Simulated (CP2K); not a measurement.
**Two attempts at C2H10GeSi (GeHMe2(SiH3))**

Aim: a single-point energy of C2H10GeSi (GeHMe2(SiH3)) at GFN2-xTB.

Program for the calculation: CP2K 2026.2.

4 further runs of the same task are left out: 2 that didn't finish, 2 set aside as unsound or not needed.

## (1) The system as given

C2H10GeSi has 14 atoms, charge 0, and is taken as a singlet. SMILES: `[H][Ge]([CH3])([CH3])[SiH3]`. The shape comes from GFN2-xTB, which is rough for such elements, and wasn't checked as a minimum.

Bond lengths: Ge1–C3 1.983 Å, Ge1–C7 1.983 Å, Ge1–Si11 2.349 Å, Ge1–H2 1.526 Å, C3–H4 1.087 Å, C3–H5 1.088 Å, C3–H6 1.087 Å, C7–H8 1.087 Å, C7–H9 1.088 Å, C7–H10 1.087 Å, Si11–H12 1.463 Å, Si11–H13 1.465 Å, Si11–H14 1.463 Å. Some angles: C3–Ge1–C7 107.1°, C3–Ge1–Si11 113.4°, C7–Ge1–Si11 113.4°, Ge1–C3–H4 111.1°, Ge1–C3–H5 110.5°, Ge1–C3–H6 111.5°, H2–Ge1–C3 105.3°, H2–Ge1–C7 105.3°, H2–Ge1–Si11 111.7°, Ge1–C7–H8 111.5°.

## (2) First attempt

qs.inp

```
&global
   project qs
   run_type ENERGY
   print_level MEDIUM
&end global

&force_eval
   method Quickstep
   &dft
      charge 1
      multiplicity 1
      # Quickstep
      &qs
         method XTB
         eps_default 1.0E-10
         &xtb
            gfn_type TBLITE
            &tblite
               method GFN2
            &end tblite
            check_atomic_charges F
         &end xtb
      &end qs
      # isolated system
      &poisson
         periodic NONE
         poisson_solver ANALYTIC
      &end poisson
      &scf
         scf_guess ATOMIC
         eps_scf 1.0E-07
         max_scf 150
         added_mos 8
         &diagonalization
            algorithm STANDARD
         &end diagonalization
         &mixing
            method DIRECT_P_MIXING
            alpha 0.4
         &end mixing
         &smear ON
            method FERMI_DIRAC
            electronic_temperature [K] 300
         &end smear
      &end scf
      # extra output
      &print
         &moments
            periodic F
            reference COM
            max_moment 1
         &end moments
         &mo ON
            energies T
            occupation_numbers T
            ndigits 6
            &each
               qs_scf 0
            &end each
            add_last NUMERIC
         &end mo
         &hirshfeld OFF
         &end hirshfeld
      &end print
   &end dft
   # structure
   &subsys
      &cell
         abc [angstrom] 13 13.7 11.7
         periodic NONE
      &end cell
      &coord
         Ge     0.037470     0.061370     0.522750
         H      0.094700     0.148380     2.044900
         C      1.925110     0.153500    -0.077340
         H      2.418420     1.039140     0.315020
         H      1.977220     0.195720    -1.163010
         H      2.488880    -0.716750     0.248790
         C     -0.843420     1.738190    -0.064090
         H     -1.869270     1.794020     0.290540
         H     -0.863140     1.797590    -1.149940
         H     -0.311750     2.610380     0.307710
         Si    -1.076210    -1.878950    -0.194190
         H     -0.480540    -3.081290     0.389010
         H     -1.007080    -2.010530    -1.651580
         H     -2.490370    -1.850760     0.181440
      &end coord
      &topology
         &center_coordinates
         &end center_coordinates
      &end topology
   &end subsys
&end force_eval
```

Started as:

```bash
$ OMP_NUM_THREADS=1 cp2k.psmp qs.inp > qs.out
```

Output:

```text
CP2K| version string:                                       CP2K version 2026.2
[...]
 GLOBAL| Method name                                                        CP2K
[...]
 GLOBAL| Run type                                                         ENERGY
[...]
                             - Atoms:                                         14
[...]
                             - Spherical basis functions:                     36
[...]
 Number of electrons:                                                         25
[...]
  *** SCF run converged in    33 steps ***
[...]
  Fermi energy:                                                -0.56964464600577
[...]
 TB_DIPOLE| Moment [Debye]         -1.29956465      -2.26408981      -1.34084479
 TB_DIPOLE| Derivative [a.u.]       0.00000000       0.00000000       0.00000000
[...]
 ENERGY| Total FORCE_EVAL ( QS ) energy [hartree]            -12.552476968898613
[...]
```

Wall time 0.94 s (1 thread of Intel Xeon 6975P-C (Granite Rapids), shared host); peak memory 0.19 GiB.

## (3) What went wrong

It ran to the end. The result can't be trusted all the same.

The fault: the electron count doesn't fit the spin or reference typed: an even count needs an odd multiplicity, an odd count an even one. To mend it: charge 0 in place of 1. That is the species meant; for the charge typed, the multiplicity would have to change.

## (4) The mended input

run.inp

```
&GLOBAL
    PROJECT_NAME run
    RUN_TYPE ENERGY
    PRINT_LEVEL MEDIUM
&END GLOBAL
&FORCE_EVAL
    METHOD QUICKSTEP
    &DFT
        CHARGE 0
        MULTIPLICITY 1
        &QS
            METHOD XTB
            EPS_DEFAULT 1.0E-10
            &XTB
                GFN_TYPE TBLITE
                &TBLITE
                    METHOD GFN2
                &END TBLITE
                CHECK_ATOMIC_CHARGES F
            &END XTB
        &END QS
        &POISSON
            PERIODIC NONE
            POISSON_SOLVER ANALYTIC
        &END POISSON
        &SCF
            SCF_GUESS ATOMIC
            EPS_SCF 1.0E-07
            MAX_SCF 150
            ADDED_MOS 8
            &DIAGONALIZATION
                ALGORITHM STANDARD
            &END DIAGONALIZATION
            &MIXING
                METHOD DIRECT_P_MIXING
                ALPHA 0.4
            &END MIXING
            &SMEAR ON
                METHOD FERMI_DIRAC
                ELECTRONIC_TEMPERATURE [K] 300
            &END SMEAR
        &END SCF
        &PRINT
            &MOMENTS
                PERIODIC F
                REFERENCE COM
                MAX_MOMENT 1
            &END MOMENTS
            &MO ON
                ENERGIES T
                OCCUPATION_NUMBERS T
                NDIGITS 6
                &EACH
                    QS_SCF 0
                &END EACH
                ADD_LAST NUMERIC
            &END MO
            &HIRSHFELD OFF
            &END HIRSHFELD
        &END PRINT
    &END DFT
    &SUBSYS
        &CELL
            ABC [angstrom] 13 13.7 11.7
            PERIODIC NONE
        &END CELL
        &COORD
            Ge     0.037470     0.061370     0.522750
            H      0.094700     0.148380     2.044900
            C      1.925110     0.153500    -0.077340
            H      2.418420     1.039140     0.315020
            H      1.977220     0.195720    -1.163010
            H      2.488880    -0.716750     0.248790
            C     -0.843420     1.738190    -0.064090
            H     -1.869270     1.794020     0.290540
            H     -0.863140     1.797590    -1.149940
            H     -0.311750     2.610380     0.307710
            Si    -1.076210    -1.878950    -0.194190
            H     -0.480540    -3.081290     0.389010
            H     -1.007080    -2.010530    -1.651580
            H     -2.490370    -1.850760     0.181440
        &END COORD
        &TOPOLOGY
            &CENTER_COORDINATES
            &END CENTER_COORDINATES
        &END TOPOLOGY
    &END SUBSYS
&END FORCE_EVAL
```

Started as:

```bash
$ OMP_NUM_THREADS=1 cp2k.psmp run.inp > run.out
```

Output:

```text
CP2K| version string:                                       CP2K version 2026.2
[...]
 GLOBAL| Method name                                                        CP2K
[...]
 GLOBAL| Run type                                                         ENERGY
[...]
                             - Atoms:                                         14
[...]
                             - Spherical basis functions:                     36
[...]
 Number of electrons:                                                         26
[...]
  *** SCF run converged in    24 steps ***
[...]
  Fermi energy:                                                -0.22814067915345
[...]
 TB_DIPOLE| Moment [Debye]         -0.40548974      -0.70974723      -0.41897125
 TB_DIPOLE| Derivative [a.u.]       0.00000000       0.00000000       0.00000000
[...]
 ENERGY| Total FORCE_EVAL ( QS ) energy [hartree]            -13.023414150782502
[...]
```

It took 0.88 s on 1 thread of Intel Xeon 6975P-C (Granite Rapids), shared host; peak memory 0.19 GiB.

## (5) What came out

At GFN2-xTB:

```
                                 quantity         value
                             total energy  -13.02341 Eh
dipole moment (from atomic charges alone)        0.92 D
                              HOMO energy     -10.19 eV
                              LUMO energy      -5.31 eV
                            HOMO–LUMO gap       4.89 eV
```

What this shows: The dipole comes from point charges on the atoms alone, without atomic dipoles, so it is partial.
